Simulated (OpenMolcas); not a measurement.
# A workflow on C

Wanted: a series of 9 runs (ROHF/def2-SVP, CASSCF(4,4)/def2-SVP, CASPT2(4,4)/def2-SVP, CASPT2[IPEA 0](4,4)/def2-SVP, SC-NEVPT2(4,4)/def2-SVP, PC-NEVPT2(4,4)/def2-SVP, MC-PDFT[tPBE](4,4)/def2-SVP, MC-PDFT[ftPBE](4,4)/def2-SVP, and more) of C. 

Program for the calculation: OpenMolcas 26.06.

52 further runs of the same task are left out: 52 set aside as unsound or not needed.

**1. A single-point energy at ROHF/def2-SVP (run 1)**

The input, step1.inp:

```
* C Hartree-Fock
>>> EXPORT MOLCAS_PRINT=2

&GATEWAY
  BasLib=$CurrDir
  BasisSet
  C.def2-SVP....
  C1 0.000000 0.000000 0.000000 angstrom
  End of Basis

&SEWARD

&SCF
  UHF
  Spin=3
  PrOrbitals=1

&RASSCF
  FileOrb=$Project.UnaOrb
  Spin=3
  Nactel=2 0 0
  Inactive=2
  Ras2=2
  OutOrbitals=Canonical
  OrbListing=Few
```

The basis set def2-SVP is read from a file made from the Basis Set Exchange's data (not shown).

Started as:

```sh
$ export MOLCAS_MEM=1860
$ pymolcas step1.inp > step1.log
```

What it wrote:

```text
--- Start Module: gateway ---
[...]
--- Stop Module: gateway /rc=_RC_ALL_IS_WELL_ ---
[...]
      Basis functions           14
[...]
--- Start Module: scf ---
[...]
       Convergence after  19 Iterations
[...]
::    Total SCF energy                                -37.6452298613
[...]
      Total spin, S                                     1.0021931278
[...]
--- Stop Module: scf /rc=_RC_ALL_IS_WELL_ ---
--- Start Module: rasscf ---
[...]
      Number of active orbitals                  2
[...]
      Spin quantum number                      1.0
[...]
      Active orbitals                            2
[...]
      Number of CSFs                             1
[...]
      Number of root(s) required                 1
[...]
      Convergence after  7 iterations
[...]
      printout of CI-coefficients larger than  0.05 for root  1
      energy=     -37.641164
      conf/sym  11     Coeff  Weight
             1  uu   1.00000 1.00000
      Natural orbitals and occupation numbers for root  1
      sym 1:   1.000000   1.000000
      ************************************************************************************************************************
      *                                                    Final results                                                     *
[...]
::    RASSCF root number  1 Total energy:    -37.64116365
[...]
      Total electronic charge=    6.000000
      Total            charge=   -0.000000
[...]
      Dipole Moment (debye):
      Origin of the operator (angstrom)=    0.0000    0.0000    0.0000
                   X= -2.6388E-14               Y= -1.7548E-14               Z=  4.8226E-14           Total=  5.7707E-14
      Quadrupole Moment (debye*angstrom):
[...]
--- Stop Module: rasscf /rc=_RC_ALL_IS_WELL_ ---
[...]
```

Run time: 1.8 s. Hardware: 1 thread of AMD EPYC 9R45 (Zen 5), shared host; peak memory 0.37 GiB.

**2. The C atom: the energy at CASSCF(4,4)/def2-SVP (run 2)**

The input, step2.inp:

```
* C CASSCF

&GATEWAY
  BasLib = $CurrDir
  BasisSet
  C.def2-SVP....
  C1 0.000000 0.000000 0.000000 angstrom
  End of Basis

&SEWARD

&RASSCF
  FileOrb = $CurrDir/step1.RasOrb
  Spin = 3
  Nactel = 4 0 0
  Inactive = 1
  Ras2 = 4
  OrbListing = Few
```

The basis set def2-SVP is read from a file made from the Basis Set Exchange's data (not shown).

Started as:

```sh
$ export MOLCAS_MEM=1860
$ pymolcas step2.inp > step2.log
```

What it wrote:

```text
--- Start Module: gateway ---
[...]
--- Stop Module: gateway /rc=_RC_ALL_IS_WELL_ ---
--- Start Module: seward ---
[...]
      Basis functions           14
--- Stop Module: seward /rc=_RC_ALL_IS_WELL_ ---
--- Start Module: rasscf ---
[...]
      Number of active orbitals                  4
[...]
      Spin quantum number                      1.0
[...]
      Active orbitals                            4
[...]
      Number of CSFs                            15
[...]
      Number of root(s) required                 1
[...]
      Convergence after  8 iterations
[...]
      printout of CI-coefficients larger than  0.05 for root  1
      energy=     -37.660035
      conf/sym  1111     Coeff  Weight
             1  2uu0  -0.98803 0.97621
            15  0uu2   0.15424 0.02379
      Natural orbitals and occupation numbers for root  1
      sym 1:   1.952420   1.000000   1.000000   0.047580
      ************************************************************************************************************************
      *                                                    Final results                                                     *
[...]
::    RASSCF root number  1 Total energy:    -37.66003454
[...]
      Total electronic charge=    6.000000
      Total            charge=   -0.000000
[...]
      Dipole Moment (debye):
      Origin of the operator (angstrom)=    0.0000    0.0000    0.0000
                   X= -3.0289E-15               Y=  2.1001E-15               Z= -1.5038E-14           Total=  1.5483E-14
      Quadrupole Moment (debye*angstrom):
[...]
--- Stop Module: rasscf /rc=_RC_ALL_IS_WELL_ ---
[...]
```

Wall time 1.2 s (1 thread of AMD EPYC 9R45 (Zen 5), shared host); peak memory 0.37 GiB.

**3. The C atom: the energy at CASPT2(4,4)/def2-SVP (run 3)**

The input, step3.input:

```
* C CASPT2
&GATEWAY
BasLib = $CurrDir
BasisSet
C.def2-SVP....
C1 0.000000 0.000000 0.000000 angstrom
End of Basis
&SEWARD
&RASSCF
FileOrb = $CurrDir/step2.RasOrb
Spin = 3
Nactel = 4 0 0
Inactive = 1
Ras2 = 4
OrbListing = Few
&CASPT2
IPEA = 0.25
Imaginary = 0.1
Frozen = 1
```

The basis set def2-SVP is read from a file made from the Basis Set Exchange's data (not shown).

Started as:

```sh
$ export MOLCAS_MEM=1860
$ pymolcas step3.input > step3.log
```

What it wrote:

```text
--- Start Module: gateway ---
[...]
--- Stop Module: gateway /rc=_RC_ALL_IS_WELL_ ---
[...]
      Basis functions           14
[...]
--- Start Module: rasscf ---
[...]
      Number of active orbitals                  4
[...]
      Spin quantum number                      1.0
[...]
      Active orbitals                            4
[...]
      Number of CSFs                            15
[...]
      Number of root(s) required                 1
[...]
      Convergence after  4 iterations
[...]
      printout of CI-coefficients larger than  0.05 for root  1
      energy=     -37.660035
      conf/sym  1111     Coeff  Weight
             1  2uu0  -0.98803 0.97621
            15  0uu2   0.15424 0.02379
      Natural orbitals and occupation numbers for root  1
      sym 1:   1.952419   1.000000   1.000000   0.047581
      ************************************************************************************************************************
      *                                                    Final results                                                     *
[...]
::    RASSCF root number  1 Total energy:    -37.66003454
[...]
      Total electronic charge=    6.000000
      Total            charge=   -0.000000
[...]
      Dipole Moment (debye):
      Origin of the operator (angstrom)=    0.0000    0.0000    0.0000
                   X= -3.0289E-15               Y=  2.1001E-15               Z= -1.5038E-14           Total=  1.5483E-14
      Quadrupole Moment (debye*angstrom):
[...]
--- Stop Module: rasscf /rc=_RC_ALL_IS_WELL_ ---
--- Start Module: caspt2 ---
[...]
 ###    WARNING: User changed nr of frozen orbitals.                         ###
 ###############################################################################
[...]
      E2 (Variational):          -0.0445176737
      Total energy:             -37.7045522177
[...]
      Reference weight:           0.98407
[...]
::    CASPT2 Root  1     Total energy:    -37.70455222
[...]
--- Stop Module: caspt2 /rc=_RC_ALL_IS_WELL_ ---
[...]
```

It took 1.3 s on 1 thread of AMD EPYC 9R45 (Zen 5), shared host; peak memory 0.37 GiB.

Runs 4 to 8 aren't shown in full; the table further down has their settings and results.

**4. The C atom: a single-point energy at MRCI(4,4)/def2-SVP (run 9)**

The input, step9.inp:

```
>>> EXPORT MOLCAS_PRINT=2
&gateway
baslib=$CurrDir
basisset
C.def2-SVP....
C1 0.000000 0.000000 0.000000 angstrom
End of Basis
&seward
&rasscf
fileorb=$CurrDir/step2.RasOrb
spin=3
nactel=4 0 0
inactive=1
ras2=4
orblisting=Few
&motra
lumorb
frozen=1
&guga
electrons=4
spin=3
inactive=0
active=4
ciall=1
&mrci
sdci
```

The basis set def2-SVP is read from a file made from the Basis Set Exchange's data (not shown).

Run the same way, it converges to -37.71537 Eh (log not shown).

**5. The series**

```csv
run,level,active rule,inactive,energy (Eh),dipole moment (D) of the reference,wall time
1,ROHF/def2-SVP,–,–,-37.641164,0.00,1.8 s
2,"CASSCF(4,4)/def2-SVP",full valence,1,-37.660035,0.00,1.2 s
3,"CASPT2(4,4)/def2-SVP",full valence,1,-37.704552,0.00,1.3 s
4,"CASPT2[IPEA 0](4,4)/def2-SVP",full valence,1,-37.708875,0.00,1.3 s
5,"SC-NEVPT2(4,4)/def2-SVP",full valence,1,-37.703074,0.00,1.3 s
6,"PC-NEVPT2(4,4)/def2-SVP",full valence,1,-37.703142,0.00,1.2 s
7,"MC-PDFT[tPBE](4,4)/def2-SVP",full valence,1,-37.751250,0.00,1.4 s
8,"MC-PDFT[ftPBE](4,4)/def2-SVP",full valence,1,-37.762509,0.00,1.4 s
9,"MRCI(4,4)/def2-SVP",full valence,1,-37.715373,0.00,1.4 s
```

**6. What came out**

| quantity | value |
| --- | --- |
| C atom, run 9: total energy | -37.71537 Eh |
| C atom, run 9: dipole moment (CASSCF density) | 0.00 D |

Below the ROHF energy at the same shape and in the same basis (def2-SVP): CASSCF(4,4) -18.9 mEh; CASPT2(4,4) -63.4 mEh; CASPT2[IPEA 0](4,4) -67.7 mEh; SC-NEVPT2(4,4) -61.9 mEh; PC-NEVPT2(4,4) -62.0 mEh; MRCI(4,4) -74.2 mEh. Active-space methods hold only the correlation inside their space unless a perturbation or CI step follows. All runs together took 12 s, the longest 1.8 s.
